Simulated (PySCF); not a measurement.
# K···H2NO: magnetic exchange

What do calculations give for the magnetic exchange of K···H2NO?

Computed with PySCF 2.14.0 and routines of our own; the level stands in each step. Atoms count from 0.

## Step 1: The system as given

5 atoms, charge 0, high-spin multiplicity 3; geometry from: GFN2-xTB fragments, placed rigidly.

The system (radical pair): K···H2NO. The radical centres are 6.07 Å apart, edge to face; the spin sites are atom 0 (1 unpaired) and atoms 1, 2, 3, 4 (1 unpaired).

## Step 2: Magnetic exchange: CASSCF and SC-NEVPT2/def2-TZVP (2,2)

Job settings and geometry (Å):

```
{"job": {"kind": "cas", "basis": "def2-TZVP", "active": "magnetic", "zfs": true}, "charge": 0, "high_spin_multiplicity": 3, "spin_sites": [[[0], 1], [[1, 2, 3, 4], 1]]}
K     -0.634500     0.000000    -4.877800
N      0.065500     0.000000     1.150200
O      0.184800     0.000300     2.421900
H      0.192100    -0.878100     0.653100
H      0.192100     0.877800     0.652500
```

Method: CASSCF and SC-NEVPT2/def2-TZVP spin states, gas phase.

On the command line:

```bash
$ OMP_NUM_THREADS=1 python exch_run.py task.json out
```

One launch serves the whole session: the jobs run in the order shown.

Standard output:

```text
start orbitals: natural orbitals of the high-spin HF determinant (converged)
active space: 2 electrons in 2 orbitals, 17 closed; orbitals optimised for multiplicities 3 1
macro   0  E = -729.5970790984  dE =  0.000e+00  |g| = 2.943e-02
macro   1  E = -729.5972746815  dE = -1.956e-04  |g| = 1.504e-02
macro   2  E = -729.5973347211  dE = -6.004e-05  |g| = 8.760e-03
macro   3  E = -729.5973647024  dE = -2.998e-05  |g| = 8.116e-03
macro   4  E = -729.5973826486  dE = -1.795e-05  |g| = 3.384e-03
macro   5  E = -729.5973847805  dE = -2.132e-06  |g| = 1.331e-03
macro   6  E = -729.5973849759  dE = -1.954e-07  |g| = 4.249e-04
macro   7  E = -729.5973850137  dE = -3.776e-08  |g| = 1.702e-04
CASSCF converged, mean energy = -729.5973850137
2S+1 = 3  root 0  E(CAS) = -729.59740221  E(NEVPT2) = -730.18451946  occupations 1.000 1.000
2S+1 = 1  root 0  E(CAS) = -729.59736782  E(NEVPT2) = -730.18448509  occupations 1.002 0.998
2S+1 = 1  root 1  E(CAS) = -729.33969820  E(NEVPT2) = -730.11401058  occupations 2.000 0.000
2S+1 = 1  root 2  E(CAS) = -729.20396150  E(NEVPT2) = -729.97953640  occupations 2.000 0.000
D(spin-spin) = -0.0086 cm-1, E/D = 0.029
D(spin-orbit) = 0.0001 cm-1, D(total) = -0.0087 cm-1, E/D = 0.037
```

Wall time 2.9 s (1 thread of Arm Neoverse V1, shared host); peak memory 0.25 GiB.

Key values:

```csv
quantity,value
J (CASSCF),4 cm⁻¹
J (NEVPT2),4 cm⁻¹
low less high spin (NEVPT2),0.0 kcal/mol
diradical index y0,1.00
zero-field D,-0.009 cm⁻¹
```

Mulliken spin populations of the high-spin state:

```csv
atom,value (e)
K0,1.00
N1,0.24
O2,0.76
H3,0.01
H4,0.01
```

## Step 3: Magnetic exchange: HF/def2-TZVP

Job settings and geometry (Å):

```
{"job": {"kind": "bs", "xc": "HF", "basis": "def2-TZVP", "rks": true}, "charge": 0, "high_spin_multiplicity": 3, "spin_sites": [[[0], 1], [[1, 2, 3, 4], 1]]}
K     -0.634500     0.000000    -4.877800
N      0.065500     0.000000     1.150200
O      0.184800     0.000300     2.421900
H      0.192100    -0.878100     0.653100
H      0.192100     0.877800     0.652500
```

Method: HF/def2-TZVP high-spin, broken-symmetry and restricted single points, gas phase.

Standard output:

```text
high-spin state, multiplicity 3
final grid: 45624 points
cycle   1  E = -729.4789710918  dE =  9.195e-02  |g| = 5.001e-01  |ddm| = 1.205e+00
cycle   2  E = -729.5368106920  dE = -5.784e-02  |g| = 4.249e-01  |ddm| = 5.199e-01
cycle   3  E = -729.5960842359  dE = -5.927e-02  |g| = 5.448e-02  |ddm| = 1.985e-01
cycle   4  E = -729.6003859671  dE = -4.302e-03  |g| = 3.386e-02  |ddm| = 1.202e-01
cycle   5  E = -729.6026778112  dE = -2.292e-03  |g| = 2.431e-02  |ddm| = 7.322e-02
cycle   6  E = -729.6045379859  dE = -1.860e-03  |g| = 1.688e-02  |ddm| = 6.018e-02
cycle   7  E = -729.6057231942  dE = -1.185e-03  |g| = 7.509e-03  |ddm| = 5.299e-02
cycle   8  E = -729.6059621550  dE = -2.390e-04  |g| = 2.748e-03  |ddm| = 3.148e-02
cycle   9  E = -729.6059849165  dE = -2.276e-05  |g| = 1.080e-03  |ddm| = 9.782e-03
cycle  10  E = -729.6059877646  dE = -2.848e-06  |g| = 3.619e-04  |ddm| = 3.745e-03
cycle  11  E = -729.6059880770  dE = -3.124e-07  |g| = 1.291e-04  |ddm| = 1.796e-03
cycle  12  E = -729.6059881188  dE = -4.182e-08  |g| = 5.544e-05  |ddm| = 6.160e-04
cycle  13  E = -729.6059881264  dE = -7.625e-09  |g| = 3.088e-05  |ddm| = 2.199e-04
converged SCF energy = -729.6059881264

broken-symmetry state, M_S = 0, start: spins of the second site flipped
final grid: 45624 points
cycle   1  E = -729.6046669686  dE = -7.589e-03  |g| = 3.830e-02  |ddm| = 6.588e-02
cycle   2  E = -729.6056640717  dE = -9.971e-04  |g| = 1.592e-02  |ddm| = 2.520e-02
cycle   3  E = -729.6059276268  dE = -2.636e-04  |g| = 4.900e-03  |ddm| = 1.956e-02
cycle   4  E = -729.6059537763  dE = -2.615e-05  |g| = 2.658e-03  |ddm| = 6.581e-03
cycle   5  E = -729.6059626552  dE = -8.879e-06  |g| = 8.327e-04  |ddm| = 4.692e-03
cycle   6  E = -729.6059636939  dE = -1.039e-06  |g| = 5.069e-04  |ddm| = 1.230e-03
cycle   7  E = -729.6059640731  dE = -3.792e-07  |g| = 2.184e-04  |ddm| = 8.008e-04
cycle   8  E = -729.6059642137  dE = -1.406e-07  |g| = 1.127e-04  |ddm| = 5.143e-04
cycle   9  E = -729.6059642601  dE = -4.634e-08  |g| = 5.191e-05  |ddm| = 3.061e-04
cycle  10  E = -729.6059642705  dE = -1.047e-08  |g| = 1.943e-05  |ddm| = 1.702e-04
cycle  11  E = -729.6059642718  dE = -1.247e-09  |g| = 6.275e-06  |ddm| = 6.447e-05
converged SCF energy = -729.6059642718

<S^2> high spin = 2.0176, broken symmetry = 1.0176
E(HS) - E(BS) = -5.24 cm-1
J_noodleman = 5.24 cm-1
J_unprojected = 2.62 cm-1
J_yamaguchi = 5.24 cm-1

restricted closed-shell singlet
final grid: 45624 points
cycle   1  E = -725.6305829425  dE =  3.710e+00  |g| = 2.337e+00  |ddm| = 3.303e+00
cycle   2  E = -720.3549323311  dE =  5.276e+00  |g| = 5.145e+00  |ddm| = 4.878e+00
cycle   3  E = -728.6774255058  dE = -8.322e+00  |g| = 2.007e+00  |ddm| = 3.324e+00
cycle   4  E = -729.1414660239  dE = -4.640e-01  |g| = 1.158e+00  |ddm| = 6.084e-01
cycle   5  E = -729.3476040704  dE = -2.061e-01  |g| = 6.709e-01  |ddm| = 4.649e-01
cycle   6  E = -729.4399750801  dE = -9.237e-02  |g| = 1.653e-01  |ddm| = 4.802e-01
cycle   7  E = -729.4592341617  dE = -1.926e-02  |g| = 1.222e-01  |ddm| = 8.205e-01
cycle   8  E = -729.4536960512  dE =  5.538e-03  |g| = 2.376e-01  |ddm| = 4.657e-01
cycle   9  E = -729.4503359176  dE =  3.360e-03  |g| = 2.606e-01  |ddm| = 3.758e-02
cycle  10  E = -729.4672238516  dE = -1.689e-02  |g| = 1.121e-01  |ddm| = 3.146e-01
cycle  11  E = -729.4707536856  dE = -3.530e-03  |g| = 4.254e-02  |ddm| = 1.812e-01
cycle  12  E = -729.4713020192  dE = -5.483e-04  |g| = 1.528e-02  |ddm| = 1.121e-01
cycle  13  E = -729.4713719776  dE = -6.996e-05  |g| = 5.327e-03  |ddm| = 4.694e-02
cycle  14  E = -729.4713824108  dE = -1.043e-05  |g| = 8.381e-04  |ddm| = 2.335e-02
cycle  15  E = -729.4713826462  dE = -2.354e-07  |g| = 4.904e-04  |ddm| = 2.870e-03
cycle  16  E = -729.4713827033  dE = -5.707e-08  |g| = 4.749e-05  |ddm| = 8.516e-04
cycle  17  E = -729.4713827111  dE = -7.861e-09  |g| = 1.641e-05  |ddm| = 7.865e-04
converged SCF energy = -729.4713827111
```

Run time: 1.8 s. Hardware: 1 thread of Arm Neoverse V1, shared host; peak memory 0.26 GiB.

From this job:

```csv
quantity,value
J (Yamaguchi),5 cm⁻¹
"low less high spin, projected",0.0 kcal/mol
closed shell less high spin,84.5 kcal/mol
```

## Step 4: Magnetic exchange: M06-2X/def2-TZVP

Job settings and geometry (Å):

```
{"job": {"kind": "bs", "xc": "M06-2X", "grid": 2, "basis": "def2-TZVP", "rks": true}, "charge": 0, "high_spin_multiplicity": 3, "spin_sites": [[[0], 1], [[1, 2, 3, 4], 1]]}
K     -0.634500     0.000000    -4.877800
N      0.065500     0.000000     1.150200
O      0.184800     0.000300     2.421900
H      0.192100    -0.878100     0.653100
H      0.192100     0.877800     0.652500
```

Level: M06-2X/def2-TZVP high-spin, broken-symmetry and restricted single points, gas phase.

Standard output:

```text
high-spin state, multiplicity 3
final grid: 45624 points
cycle   1  E = -730.9836980840  dE = -1.354e-02  |g| = 3.876e-02  |ddm| = 3.055e-01
cycle   2  E = -730.9850411519  dE = -1.343e-03  |g| = 2.422e-02  |ddm| = 1.292e-01
cycle   3  E = -730.9854230107  dE = -3.819e-04  |g| = 1.114e-02  |ddm| = 3.815e-02
cycle   4  E = -730.9856158081  dE = -1.928e-04  |g| = 4.323e-03  |ddm| = 5.180e-02
cycle   5  E = -730.9856326426  dE = -1.683e-05  |g| = 3.631e-03  |ddm| = 5.591e-03
cycle   6  E = -730.9856414259  dE = -8.783e-06  |g| = 5.615e-04  |ddm| = 4.367e-03
cycle   7  E = -730.9856418531  dE = -4.272e-07  |g| = 1.651e-04  |ddm| = 2.003e-03
cycle   8  E = -730.9856418969  dE = -4.381e-08  |g| = 3.920e-05  |ddm| = 1.299e-03
cycle   9  E = -730.9856418986  dE = -1.694e-09  |g| = 8.695e-06  |ddm| = 2.283e-04
converged SCF energy = -730.9856418986

broken-symmetry state, M_S = 0, start: spins of the second site flipped
final grid: 45624 points
cycle   1  E = -730.9854742811  dE = -2.074e-03  |g| = 1.322e-02  |ddm| = 6.088e-02
cycle   2  E = -730.9856249584  dE = -1.507e-04  |g| = 4.728e-03  |ddm| = 1.363e-02
cycle   3  E = -730.9856456738  dE = -2.072e-05  |g| = 2.686e-03  |ddm| = 6.852e-03
cycle   4  E = -730.9856490627  dE = -3.389e-06  |g| = 5.098e-04  |ddm| = 2.227e-03
cycle   5  E = -730.9856493359  dE = -2.732e-07  |g| = 2.342e-04  |ddm| = 1.118e-03
cycle   6  E = -730.9856493561  dE = -2.023e-08  |g| = 5.521e-05  |ddm| = 1.371e-04
cycle   7  E = -730.9856493582  dE = -2.068e-09  |g| = 1.086e-05  |ddm| = 7.941e-05
converged SCF energy = -730.9856493582

<S^2> high spin = 2.0051, broken symmetry = 1.0049
E(HS) - E(BS) = 1.64 cm-1
J_noodleman = -1.64 cm-1
J_unprojected = -0.82 cm-1
J_yamaguchi = -1.64 cm-1

restricted closed-shell singlet
final grid: 45624 points
cycle   1  E = -726.6853142431  dE =  4.089e+00  |g| = 2.589e+00  |ddm| = 3.974e+00
cycle   2  E = -699.8430604758  dE =  2.684e+01  |g| = 7.341e+00  |ddm| = 8.453e+00
cycle   3  E = -729.2804961571  dE = -2.944e+01  |g| = 2.964e+00  |ddm| = 7.236e+00
cycle   4  E = -730.2605696825  dE = -9.801e-01  |g| = 1.651e+00  |ddm| = 1.095e+00
cycle   5  E = -730.6444172267  dE = -3.838e-01  |g| = 1.035e+00  |ddm| = 6.391e-01
cycle   6  E = -730.5150551983  dE =  1.294e-01  |g| = 8.923e-01  |ddm| = 2.789e+00
cycle   7  E = -730.8044221108  dE = -2.894e-01  |g| = 4.847e-01  |ddm| = 2.769e+00
cycle   8  E = -730.5543982158  dE =  2.500e-01  |g| = 7.909e-01  |ddm| = 2.627e+00
cycle   9  E = -730.5868145653  dE = -3.242e-02  |g| = 7.280e-01  |ddm| = 2.532e-01
cycle  10  E = -730.8307455834  dE = -2.439e-01  |g| = 3.809e-01  |ddm| = 2.511e+00
cycle  11  E = -730.7082786355  dE =  1.225e-01  |g| = 6.112e-01  |ddm| = 2.189e+00
cycle  12  E = -730.6418045242  dE =  6.647e-02  |g| = 7.094e-01  |ddm| = 2.889e-01
cycle  13  E = -730.8375419608  dE = -1.957e-01  |g| = 4.365e-01  |ddm| = 8.427e-01
cycle  14  E = -730.7915694331  dE =  4.597e-02  |g| = 5.368e-01  |ddm| = 3.436e-01
cycle  15  E = -730.7607410131  dE =  3.083e-02  |g| = 5.854e-01  |ddm| = 1.552e-01
cycle  16  E = -730.8342257679  dE = -7.348e-02  |g| = 4.516e-01  |ddm| = 3.344e-01
cycle  17  E = -730.8688655245  dE = -3.464e-02  |g| = 3.672e-01  |ddm| = 1.869e-01
cycle  18  E = -730.8859346772  dE = -1.707e-02  |g| = 3.115e-01  |ddm| = 1.094e-01
cycle  19  E = -730.9245730561  dE = -3.864e-02  |g| = 4.162e-02  |ddm| = 6.007e-01
cycle  20  E = -730.9236351386  dE =  9.379e-04  |g| = 6.511e-02  |ddm| = 2.069e-01
cycle  21  E = -730.9252501344  dE = -1.615e-03  |g| = 1.472e-02  |ddm| = 7.502e-02
cycle  22  E = -730.9252395351  dE =  1.060e-05  |g| = 1.722e-02  |ddm| = 5.580e-02
cycle  23  E = -730.9253558982  dE = -1.164e-04  |g| = 2.574e-03  |ddm| = 2.201e-02
cycle  24  E = -730.9253587528  dE = -2.855e-06  |g| = 2.207e-04  |ddm| = 5.740e-03
cycle  25  E = -730.9253588184  dE = -6.556e-08  |g| = 1.602e-04  |ddm| = 2.958e-03
cycle  26  E = -730.9253588320  dE = -1.362e-08  |g| = 1.486e-05  |ddm| = 9.985e-04
cycle  27  E = -730.9253588323  dE = -3.186e-10  |g| = 5.662e-06  |ddm| = 1.958e-04
converged SCF energy = -730.9253588323
```

Wall time 19 s (1 thread of Arm Neoverse V1, shared host); peak memory 0.36 GiB.

Key values:

```csv
quantity,value
J (Yamaguchi),-2 cm⁻¹
"low less high spin, projected",0.0 kcal/mol
closed shell less high spin,37.8 kcal/mol
```

## Step 5: Magnetic exchange: M06-2X/def2-TZVP, X2C in dimethylsulfoxide

Job settings and geometry (Å):

```
{"job": {"kind": "bs", "xc": "M06-2X", "grid": 2, "basis": "def2-TZVP", "rks": true, "solvent": "dimethylsulfoxide", "x2c": true}, "charge": 0, "high_spin_multiplicity": 3, "spin_sites": [[[0], 1], [[1, 2, 3, 4], 1]]}
K     -0.634500     0.000000    -4.877800
N      0.065500     0.000000     1.150200
O      0.184800     0.000300     2.421900
H      0.192100    -0.878100     0.653100
H      0.192100     0.877800     0.652500
```

With the program's defaults for keys left out, this is: M06-2X/def2-TZVP high-spin, broken-symmetry and restricted single points, scalar X2C, IEF-PCM dimethylsulfoxide.

Standard output:

```text
high-spin state, multiplicity 3
coarse grid: 22480 points
cycle   1  E = -732.9790038099  dE =  1.615e-01  |g| = 4.646e-01  |ddm| = 1.194e+00
cycle   2  E = -732.9075665754  dE =  7.144e-02  |g| = 6.890e-01  |ddm| = 5.704e-01
cycle   3  E = -733.0677156813  dE = -1.601e-01  |g| = 3.157e-02  |ddm| = 2.941e-01
cycle   4  E = -733.0685394352  dE = -8.238e-04  |g| = 1.585e-02  |ddm| = 8.039e-02
cycle   5  E = -733.0687787561  dE = -2.393e-04  |g| = 6.667e-03  |ddm| = 4.189e-02
cycle   6  E = -733.0688332233  dE = -5.447e-05  |g| = 3.567e-03  |ddm| = 1.689e-02
cycle   7  E = -733.0688482775  dE = -1.505e-05  |g| = 1.040e-03  |ddm| = 7.772e-03
cycle   8  E = -733.0688496402  dE = -1.363e-06  |g| = 2.078e-04  |ddm| = 2.318e-03
final grid: 45624 points
cycle   9  E = -733.0700566043  dE = -2.531e-06  |g| = 8.247e-04  |ddm| = 4.180e-03
cycle  10  E = -733.0700566186  dE = -1.424e-08  |g| = 9.726e-04  |ddm| = 1.204e-03
cycle  11  E = -733.0700569353  dE = -3.167e-07  |g| = 1.377e-04  |ddm| = 4.894e-04
cycle  12  E = -733.0700569536  dE = -1.824e-08  |g| = 5.360e-05  |ddm| = 3.429e-04
cycle  13  E = -733.0700569595  dE = -5.898e-09  |g| = 2.130e-05  |ddm| = 2.569e-04
converged SCF energy = -733.0700569595

broken-symmetry state, M_S = 0, start: spins of the second site flipped
final grid: 45624 points
cycle   1  E = -733.0698831703  dE = -2.103e-03  |g| = 1.344e-02  |ddm| = 6.097e-02
cycle   2  E = -733.0700414491  dE = -1.583e-04  |g| = 4.897e-03  |ddm| = 1.373e-02
cycle   3  E = -733.0700635303  dE = -2.208e-05  |g| = 2.879e-03  |ddm| = 6.692e-03
cycle   4  E = -733.0700672745  dE = -3.744e-06  |g| = 5.928e-04  |ddm| = 2.256e-03
cycle   5  E = -733.0700675024  dE = -2.278e-07  |g| = 5.075e-04  |ddm| = 9.632e-04
cycle   6  E = -733.0700675978  dE = -9.540e-08  |g| = 3.589e-05  |ddm| = 2.583e-04
cycle   7  E = -733.0700675992  dE = -1.449e-09  |g| = 9.795e-06  |ddm| = 6.687e-05
converged SCF energy = -733.0700675992

<S^2> high spin = 2.0052, broken symmetry = 1.0050
E(HS) - E(BS) = 2.34 cm-1
J_noodleman = -2.34 cm-1
J_unprojected = -1.17 cm-1
J_yamaguchi = -2.33 cm-1

restricted closed-shell singlet
final grid: 45624 points
cycle   1  E = -732.3615172250  dE =  6.330e-01  |g| = 1.546e+00  |ddm| = 2.509e+00
cycle   2  E = -731.9295330002  dE =  4.320e-01  |g| = 2.514e+00  |ddm| = 2.804e+00
cycle   3  E = -732.9311002891  dE = -1.002e+00  |g| = 7.846e-01  |ddm| = 9.589e-01
cycle   4  E = -733.0592339940  dE = -1.281e-01  |g| = 2.370e-01  |ddm| = 5.489e-01
cycle   5  E = -733.0698565392  dE = -1.062e-02  |g| = 9.406e-02  |ddm| = 1.898e-01
cycle   6  E = -733.0718277173  dE = -1.971e-03  |g| = 7.624e-03  |ddm| = 9.025e-02
cycle   7  E = -733.0718410773  dE = -1.336e-05  |g| = 9.131e-04  |ddm| = 1.162e-02
cycle   8  E = -733.0718413152  dE = -2.379e-07  |g| = 2.371e-04  |ddm| = 1.524e-03
cycle   9  E = -733.0718413367  dE = -2.149e-08  |g| = 7.375e-05  |ddm| = 5.238e-04
cycle  10  E = -733.0718413387  dE = -2.030e-09  |g| = 7.149e-06  |ddm| = 1.974e-04
converged SCF energy = -733.0718413387
```

It took 16 s on 1 thread of Arm Neoverse V1, shared host; peak memory 0.4 GiB.

J and the spin gap of this run are not to be taken as properties: a closed-shell solution lies below the broken-symmetry one.

In short:

```csv
quantity,value
closed shell less high spin,-1.1 kcal/mol
```

## Step 6: The levels compared

J for H = −2J S1·S2; the gap is low spin less high spin (projected; unprojected where the broken-symmetry state collapsed; or NEVPT2):

```csv
step,level,geometry,J (cm⁻¹),gap (kcal/mol),time
2,"CASSCF and SC-NEVPT2/def2-TZVP (2,2)",one,4,0.0,2.9 s
3,HF/def2-TZVP,one,5,0.0,1.8 s
4,M06-2X/def2-TZVP,one,-2,0.0,19 s
```

CASSCF times leave out a start SCF that an earlier step had already made.

## Step 7: Summary of results

```
                                                                  quantity                                           value
                 J (CASSCF) (step 2, CASSCF and SC-NEVPT2/def2-TZVP (2,2))                                          4 cm⁻¹
                 J (NEVPT2) (step 2, CASSCF and SC-NEVPT2/def2-TZVP (2,2))                                          4 cm⁻¹
low less high spin (NEVPT2) (step 2, CASSCF and SC-NEVPT2/def2-TZVP (2,2))                                    0.0 kcal/mol
         diradical index y0 (step 2, CASSCF and SC-NEVPT2/def2-TZVP (2,2))                                            1.00
                                                                         J  -2 (M06-2X/def2-TZVP) to 5 cm⁻¹ (HF/def2-TZVP)
```

**Reading.** Step 5 is set aside: a closed-shell solution lies below the broken-symmetry one. The levels with a meaningful J disagree on its sign, from -2 to 5 cm⁻¹.
